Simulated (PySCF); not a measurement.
# C3H9Lu (Lu(CH3)3): the cost of one run

Computed with PySCF 2.14.0. Level: PBE, Lu lcecp-1-SVP with ECP60, C def2-SVP, H def2-SVP; scalar-relativistic core potentials, no spin–orbit coupling.

## (1) The system as given

13 atoms, charge 0, spin multiplicity 1.

Bond lengths: Lu1–C2 2.380 Å, Lu1–C6 2.380 Å, Lu1–C10 2.380 Å, C2–H3 1.090 Å, C2–H4 1.090 Å, C2–H5 1.090 Å, C6–H7 1.090 Å, C6–H8 1.090 Å, C6–H9 1.090 Å, C10–H11 1.090 Å, C10–H12 1.090 Å, C10–H13 1.090 Å. Angles: C2–Lu1–C6 120.0°, C2–Lu1–C10 120.0°, C6–Lu1–C10 120.0°, Lu1–C2–H3 109.5°, Lu1–C2–H4 109.5°, Lu1–C2–H5 109.5°, H3–C2–H4 109.5°, H3–C2–H5 109.5°, H4–C2–H5 109.5°, Lu1–C6–H7 109.5°, Lu1–C6–H8 109.5°, Lu1–C6–H9 109.5°, H7–C6–H8 109.5°, H7–C6–H9 109.5°, H8–C6–H9 109.5°, Lu1–C10–H11 109.5°, Lu1–C10–H12 109.5°, Lu1–C10–H13 109.5° and more.

As a file:

```
Lu    0.00000    0.00000    0.00000
C     2.37970    0.00000    0.00000
H     2.74300    0.51380   -0.89000
H     2.74300    0.51380    0.89000
H     2.74300   -1.02770    0.00000
C    -1.18990    2.06090    0.00000
H    -1.81650    2.11860   -0.89000
H    -1.81650    2.11860    0.89000
H    -0.48150    2.88940    0.00000
C    -1.18990   -2.06090    0.00000
H    -0.92650   -2.63250   -0.89000
H    -0.92650   -2.63250    0.89000
H    -2.26150   -1.86170    0.00000
```

Formal oxidation states: Lu +3. Each metal's 14 4f electrons lie in its core potential, so multiplicities, spins and levels count the valence alone.

## (2) SCF at the start, singlet

The input, run.py (the lines that set the calculation):

```python
mol = gto.M(atom='''
Lu     0.00000     0.00000     0.00000
C      2.37970     0.00000     0.00000
H      2.74300     0.51380    -0.89000
H      2.74300     0.51380     0.89000
H      2.74300    -1.02770     0.00000
C     -1.18990     2.06090     0.00000
H     -1.81650     2.11860    -0.89000
H     -1.81650     2.11860     0.89000
H     -0.48150     2.88940     0.00000
C     -1.18990    -2.06090     0.00000
H     -0.92650    -2.63250    -0.89000
H     -0.92650    -2.63250     0.89000
H     -2.26150    -1.86170     0.00000''',
    basis={'Lu': 'lcecp-1-SVP', 'C': 'def2-SVP', 'H': 'def2-SVP'},
    ecp={'Lu': 'lcecp-1-SVP'},
    charge=0, spin=0)
mf = dft.RKS(mol, xc='PBE')
mf.grids.atom_grid = (50, 194)  # f atoms: unpruned, at least (60, 302)
mf = mf.density_fit()  # fitting sets: Lu AutoAux, C def2-universal-JKFIT, H def2-universal-JKFIT
mf.conv_tol = 1e-08; mf.max_cycle = 55
mf.kernel(dm0)  # dm0: free metal ions and neutral atoms
```

Launch:

```
$ OMP_NUM_THREADS=2 python run.py
```

**Question.** How long does this run take on 2 threads of Arm Neoverse V1, shared host, and how much memory does it need?

About 5.2 s, with a peak of 0.78 GiB.
